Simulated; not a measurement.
# GdO (zincblende): how the settings move a single-point run, part 2 of 2

Question: which choices in the input matter for GdO (zincblende)?

Reference level DFT r2SCAN, scalar-relativistic, plane waves, PAW. The steps go on from the part before.

## Step 4: Changed: ecutrho_ratio 12

Contents of input.yaml:

```yaml
crystal:
  lattice:
    - [0.0, 2.6799170671, 2.6799170671]
    - [2.6799170671, 0.0, 2.6799170671]
    - [2.6799170671, 2.6799170671, 0.0]
  atoms:
    - { symbol: Gd, position: [0.0, 0.0, 0.0], spin: 7.0 }
    - { symbol: O, position: [0.25, 0.25, 0.25] }
basis:
  ecutwfc: 500
  ecutrho_ratio: 12
kpoints:
  mp_grid: { grid: [12, 12, 12] }
hamiltonian:
  xc: r2scan
scf:
  occupations: { method: gaussian, width: 0.05 }
output:
  forces: true
  stress: true
magnetization:
  spin_polarized: true
```

Run with:

```
$ dft run input.yaml --threads 2 --pin off --max-ram 3072MiB --backend cpu --events-out ev --progress --plain --runs-dir out
```

Standard output:

```text
Warning: RAYON_NUM_THREADS=2 ignored (pool sized by the plan → 2); use --threads N
Engine: dft, x86_64-unknown-linux-gnu
Pseudopotentials: kind: paw
Pseudopotential: Gd, paw, valence charge 18, recommended cutoff 500 eV (meta_gga), Gd.paw
Pseudopotential: O, paw, valence charge 6, recommended cutoff 500 eV (meta_gga), O.paw
Functional definition: r2SCAN
  parameter k0 = 0.174
  parameter k1 = 0.065
  parameter a1 = 4.9479
  exchange = r2scan_x(k0 = k0, k1 = k1, a1 = a1)
  correlation = r2scan_c
Crystal: 2 atoms, lattice volume = 38.494 Å³
Basis set: ecut = 500 eV, 941 PW (Γ), exchange–correlation on 192×192×192 points (64 copies of the dense FFT grid, shifted against one another)
Bands: 20, of which v1, the nominal top of the filled ones, is band 12 counted from 1 (11 counted from 0)
Symmetry: 24 space group operations
Space group: F-43m (ITA 216), of the structure as read, at distance tolerance 3.4e-5 Å
Magnetic group: BNS 216.74 (UNI 1576), of the structure as read, at distance tolerance 3.4e-5 Å
k-points: 72 of 1728 (time reversal used)
Non-local potential: Gd, projectors of the file, l = 0: 3, l = 1: 2, l = 2: 2, l = 3: 3
Non-local potential: O, projectors of the file, l = 0: 2, l = 1: 2, l = 2: 1
PAW form: soft (Blöchl's): semilocal exchange-correlation on the pseudo side does not see the compensation charge
PAW frozen core: Gd, regenerated for the run's functional (the file was generated under x = pbe(κ = 0.804, μ = 0.2195149727645171), c = pbe(β = 0.06672455060314922))
PAW frozen core: O, regenerated for the run's functional (the file was generated under x = pbe(κ = 0.804, μ = 0.2195149727645171), c = pbe(β = 0.06672455060314922))
PAW one-centre angular grid: Gd, 2702 points (default); XC on 224 Gauss nodes
PAW one-centre angular grid: O, 302 points (default); XC on 160 Gauss nodes
Initial density: superposition of atomic densities (chi_scale 0.1, normalization cell, long waves kept (reshape's long-wave potential 0.00 eV rms))
Starting moments: Σ|m| = 7 μB on 1 of 2 sites
Initial wavefunctions: pseudopotential atomic-orbital guess
Functional: x = r2scan, c = r2scan; τ floored in thin density (d = 2e-4 eV/Å³)
SCF iter   1: F=—  HF=-9917.843519 eV  |F-HF|=—  |Δ(HF+E_count)|=         —  Δρ=5.31e-2 (↑5.31e-2 ↓3.58e-2)  dr2=2.18e0  dr2_τ=3.36e-2  dr2_m=1.64e-1  M=7.023 μB ∫|m|=7.147 μB  β_m=1.00  ethr=3.10e-3  ⟨swp⟩=5.1  Hψ=11394  notcnv=0
Mixer restart at iter 1: flushing history
preconditioner: auto → Kerker (q_TF=auto, 2.522 Å⁻¹)  [metal: Δε(μ)=0.002 eV  Ē_g=13.887 eV  σ=0.050 eV  W_gap=0.03  n_scr=14 (ndim 8)  ℏωp=28.1 eV  f_vac=0.000  D(μ)=5.79/eV (n_scr^D=88)]
spin=Collinear: Kerker preconditioning applied to the charge; magnetization (m = ρ↑ − ρ↓) channel mixes plain (no charge-response kernel on spin).
SCF iter   2: F=—  HF=-9917.550933 eV  |F-HF|=—  |Δ(HF+E_count)|=   2.93e-1  Δρ=2.02e-2 (↑2.02e-2 ↓1.84e-2)  dr2=4.71e-1  dr2_τ=9.68e-3  dr2_m=9.70e-3  M=7.211 μB ∫|m|=7.307 μB  β_m=1.00  ethr=3.10e-3  ⟨swp⟩=2.4  Hψ=6190  notcnv=0  defer=197  κ⁻¹=1.0e0(r=1)
SCF iter   3: F=—  HF=-9917.580723 eV  |F-HF|=—  |Δ(HF+E_count)|=   2.98e-2  Δρ=1.24e-2 (↑1.14e-2 ↓1.24e-2)  dr2=1.64e-1  dr2_τ=1.33e-3  dr2_m=4.42e-3  M=7.456 μB ∫|m|=7.505 μB  β_m=1.00  ethr=1.96e-3  ⟨swp⟩=2.3  Hψ=4905  notcnv=0  defer=180  κ⁻¹=3.7e-2(r=2)
SCF iter   4: F=—  HF=-9917.704288 eV  |F-HF|=—  |Δ(HF+E_count)|=   1.24e-1  Δρ=1.08e-2 (↑7.61e-3 ↓1.08e-2)  dr2=8.89e-2  dr2_τ=5.20e-4  dr2_m=3.33e-3  M=7.654 μB ∫|m|=7.664 μB  β_m=1.00  ethr=6.84e-4  ⟨swp⟩=2.0  Hψ=4434  notcnv=0  defer=180  κ⁻¹=9.4e-3(r=3)
SCF iter   5: F=—  HF=-9917.839895 eV  |F-HF|=—  |Δ(HF+E_count)|=   1.36e-1  Δρ=8.10e-3 (↑5.79e-3 ↓8.10e-3)  dr2=5.16e-2  dr2_τ=3.08e-4  dr2_m=1.38e-3  M=7.807 μB ∫|m|=7.808 μB  β_m=1.00  ethr=3.70e-4  ⟨swp⟩=2.3  Hψ=5410  notcnv=0  defer=180  κ⁻¹=2.1e-3(r=4)
SCF iter   6: F=—  HF=-9917.971692 eV  |F-HF|=—  |Δ(HF+E_count)|=   1.32e-1  Δρ=4.21e-3 (↑4.21e-3 ↓4.09e-3)  dr2=1.99e-2  dr2_τ=1.50e-4  dr2_m=1.18e-4  M=7.906 μB ∫|m|=7.907 μB  β_m=1.00  ethr=2.15e-4  ⟨swp⟩=2.9  Hψ=5540  notcnv=0  defer=166  κ⁻¹=7.8e-4(r=5)
SCF iter   7: F=—  HF=-9917.986697 eV  |F-HF|=—  |Δ(HF+E_count)|=   1.50e-2  Δρ=3.07e-3 (↑1.62e-3 ↓3.07e-3)  dr2=3.00e-3  dr2_τ=8.46e-5  dr2_m=1.11e-3  M=7.936 μB ∫|m|=7.937 μB  β_m=1.00  ethr=8.28e-5  ⟨swp⟩=2.0  Hψ=6046  notcnv=0  defer=164  κ⁻¹=1.6e-4(r=6)
SCF iter   8: F=—  HF=-9918.000656 eV  |F-HF|=—  |Δ(HF+E_count)|=   1.40e-2  Δρ=8.91e-4 (↑6.52e-4 ↓8.91e-4)  dr2=1.01e-3  dr2_τ=9.72e-6  dr2_m=1.50e-5  M=7.932 μB ∫|m|=7.933 μB  β_m=1.00  ethr=1.25e-5  ⟨swp⟩=2.0  Hψ=5425  notcnv=0  defer=164  κ⁻¹=1.3e-4(r=7)
SCF iter   9: F=—  HF=-9917.999797 eV  |F-HF|=—  |Δ(HF+E_count)|=   8.59e-4  Δρ=7.62e-4 (↑6.37e-4 ↓7.62e-4)  dr2=4.74e-4  dr2_τ=4.73e-6  dr2_m=4.25e-6  M=7.932 μB ∫|m|=7.934 μB  β_m=1.00  ethr=4.19e-6  ⟨swp⟩=2.8  Hψ=5120  notcnv=0  defer=164  κ⁻¹=6.0e-5(r=8)
SCF iter  10: F=—  HF=-9918.002931 eV  |F-HF|=—  |Δ(HF+E_count)|=   3.13e-3  Δρ=4.10e-4 (↑4.10e-4 ↓3.38e-4)  dr2=1.20e-4  dr2_τ=9.56e-7  dr2_m=2.18e-6  M=7.932 μB ∫|m|=7.933 μB  β_m=1.00  ethr=1.97e-6  ⟨swp⟩=2.0  Hψ=5232  notcnv=0  defer=164  κ⁻¹=8.4e-5(r=8)
SCF iter  11: F=—  HF=-9918.002764 eV  |F-HF|=—  |Δ(HF+E_count)|=   1.66e-4  Δρ=2.36e-4 (↑2.10e-4 ↓2.36e-4)  dr2=2.89e-5  dr2_τ=7.41e-7  dr2_m=1.72e-6  M=7.932 μB ∫|m|=7.933 μB  β_m=1.00  ethr=5.00e-7  ⟨swp⟩=2.0  Hψ=4589  notcnv=0  defer=164  κ⁻¹=6.2e-5(r=8)
SCF iter  12: F=—  HF=-9918.002881 eV  |F-HF|=—  |Δ(HF+E_count)|=   1.17e-4  Δρ=1.15e-4 (↑1.15e-4 ↓9.16e-5)  dr2=5.36e-6  dr2_τ=2.00e-7  dr2_m=4.68e-7  M=7.932 μB ∫|m|=7.933 μB  β_m=1.00  ethr=1.20e-7  ⟨swp⟩=2.0  Hψ=5062  notcnv=0  defer=164  κ⁻¹=3.9e-5(r=8)
SCF iter  13: F=—  HF=-9918.003019 eV  |F-HF|=—  |Δ(HF+E_count)|=   1.37e-4  Δρ=6.14e-5 (↑4.96e-5 ↓6.14e-5)  dr2=3.01e-6  dr2_τ=4.33e-8  dr2_m=5.57e-8  M=7.932 μB ∫|m|=7.933 μB  β_m=1.00  ethr=2.23e-8  ⟨swp⟩=2.0  Hψ=4623  notcnv=0  defer=164  κ⁻¹=1.8e-5(r=8)
SCF iter  14: F=—  HF=-9918.003013 eV  |F-HF|=—  |Δ(HF+E_count)|=   5.24e-6  Δρ=4.13e-5 (↑2.73e-5 ↓4.13e-5)  dr2=7.13e-7  dr2_τ=1.59e-8  dr2_m=1.19e-7  M=7.932 μB ∫|m|=7.933 μB  β_m=1.00  ethr=1.25e-8  ⟨swp⟩=2.0  Hψ=4524  notcnv=0  defer=164  κ⁻¹=1.2e-5(r=8)
SCF iter  15: F=—  HF=-9918.003015 eV  |F-HF|=—  |Δ(HF+E_count)|=   1.95e-6  Δρ=1.89e-5 (↑1.89e-5 ↓1.83e-5)  dr2=2.40e-7  dr2_τ=5.69e-9  dr2_m=6.65e-9  M=7.932 μB ∫|m|=7.933 μB  β_m=1.00  ethr=2.97e-9  ⟨swp⟩=2.0  Hψ=4612  notcnv=0  defer=164  κ⁻¹=6.5e-6(r=8)
SCF iter  16: F=—  HF=-9918.003018 eV  |F-HF|=—  |Δ(HF+E_count)|=   2.88e-6  Δρ=5.15e-6 (↑5.15e-6 ↓3.06e-6)  dr2=1.08e-8  dr2_τ=3.42e-10  dr2_m=2.19e-9  M=7.932 μB ∫|m|=7.933 μB  β_m=1.00  ethr=1.00e-9  ⟨swp⟩=2.0  Hψ=4615  notcnv=0  defer=164  κ⁻¹=2.0e-5(r=8)
SCF iter  17: F=-9918.003018 eV  HF=-9918.003018 eV  |F-HF|=1.51e-8  |Δ(HF+E_count)|=   8.41e-9  Δρ=2.21e-6 (↑1.80e-6 ↓2.21e-6)  dr2=2.10e-9  dr2_τ=6.14e-11  dr2_m=1.07e-10  M=7.932 μB ∫|m|=7.933 μB  ethr=4.49e-11  ⟨swp⟩=2.2  Hψ=8547  notcnv=0
SCF 1 converged in 17 iterations: F = -9918.003018 eV  dr2 = 2.10e-9
this state was not tested for a lower state beside it, because the mixer in use, unlike msr1, does not test its closes by its own steps (another_mixer; see scf.mixing.algorithm and scf.lower_state_search)
SCF converged after 17 iterations
Magnetization: 7.9317 μB (15.9659 up, 8.0341 down)
Absolute magnetization: 7.9332 μB (∫|ρ↑−ρ↓|, with the PAW one-centre terms)
Spin contamination: 0.0119 ħ² per cell (⟨S²⟩ above its minimum at these occupations)
Per-site moments (μB) at R_I (Å): [(7.018939252280339, 0.9573614573094354), (0.03775290720167925, 0.9573614573094354)]
Free energy (F): -9918.003018 eV
Harris-Foulkes:  -9918.003018 eV  (|F-HF|=1.51e-8)
Internal energy: -9918.001848 eV  (E = F + TS)
E sigma→0 (E₀):  -9918.002433 eV
Entropy (-TS):   -0.001170 eV (-0.585 meV/atom)
Fermi energy:    12.683940 eV
--- Per-component energies (eV) ---
  E_band       = -38.083775
  E_kinetic    = 581.052758
  E_local      = -2454.836910  (includes V_loc(G=0)·N_el)
  E_nonlocal   = 331.329915
  E_hartree    = 1002.368263
  E_xc         = -300.876922
  E_vxc        = -391.297074  (∫ρ·V_xc dr)
  E_paw        = -6627.492528  (= ΣΔE_a)
  E_vpaw       = -131.295486  (= ΣTr[D̂ρ^β])
  E_aug_tail   = -0.000006  (compensation charges beyond the density's cutoff)
  E_vtau       = 22.227904  (kinetic-family band-sum trace: ∫τ·v_τ [+ j·A + Jᵃ·Aᵃ] dr)
  E_ewald      = -2449.853802
  E_core_change = 0.307384  (= ΣΔE_core)
  E_smearing   = -0.001170  (= −TS)
  E_closure    = 0.000000  (closes the sum)
  Σ components = -9918.003018   (vs F -9918.003018, Δ=0.00e0)
--- Forces (eV/Å), atoms counted from 1 ---
  atom   1  Gd     0.00000000    -0.00000000     0.00000000
  atom   2  O     -0.00000000     0.00000000    -0.00000000
  max |Σ_I F_I| component: 1.76e-16 eV/Å
--- Stress (GPa, compression-positive) ---
       -0.001314       0.000000      -0.000000
        0.000000      -0.001314       0.000000
       -0.000000      -0.000000      -0.001314
  P = ⅓ Tr σ = -0.0013 GPa (-0.013 kbar)
```

Run time: 8.2 s. Hardware: 2 threads of AMD EPYC 9R45 (Zen 5), shared host; peak memory 1.1 GiB.

Changing the numerical grids leaves the energy as it was (0.0 meV/atom).

## Step 5: Comparison

The summary covers parts 1 to 2.

```tsv
run	ending	energy change	pressure (GPa)	gap (eV)	abs. moment (μB)	force (eV/Å)	cycles	time
reference	converged	0	0.0	0.00	7.93	0.00	17	8.6 s
1: dispersion d3bjatm	converged	-115.9 meV/atom (offset of the dispersion model)	-0.9	0.00	7.93	0.00	17	6.7 s
2: ecutrho_ratio 12	converged	0.0 meV/atom	0.0	0.00	7.93	0.00	17	8.2 s
```

Residual by cycle in the longest SCF loop of each run; runs are numbered as in the table. The quantity is the density residual dr2, in eV.

```tsv
cycle	reference	run 1	run 2
1	2.14	2.18	2.18
2	0.467	0.471	0.471
4	0.0874	0.0884	0.0889
5	0.0464	0.0505	0.0516
7	0.0045	0.00352	0.003
8	0.00158	0.00107	0.00101
10	1.3e-4	1.1e-4	1.2e-4
11	3.4e-5	3.5e-5	2.9e-5
13	1.7e-6	3.9e-6	3.0e-6
14	4.1e-7	9.5e-7	7.1e-7
16	2.1e-8	1.4e-8	1.1e-8
17	1.8e-9	2.6e-9	2.1e-9
```

What this shows: «ecutrho_ratio 12» leaves the energy as it was. The pressure spans -0.9 to 0.0 GPa over the reference and the converged variants.
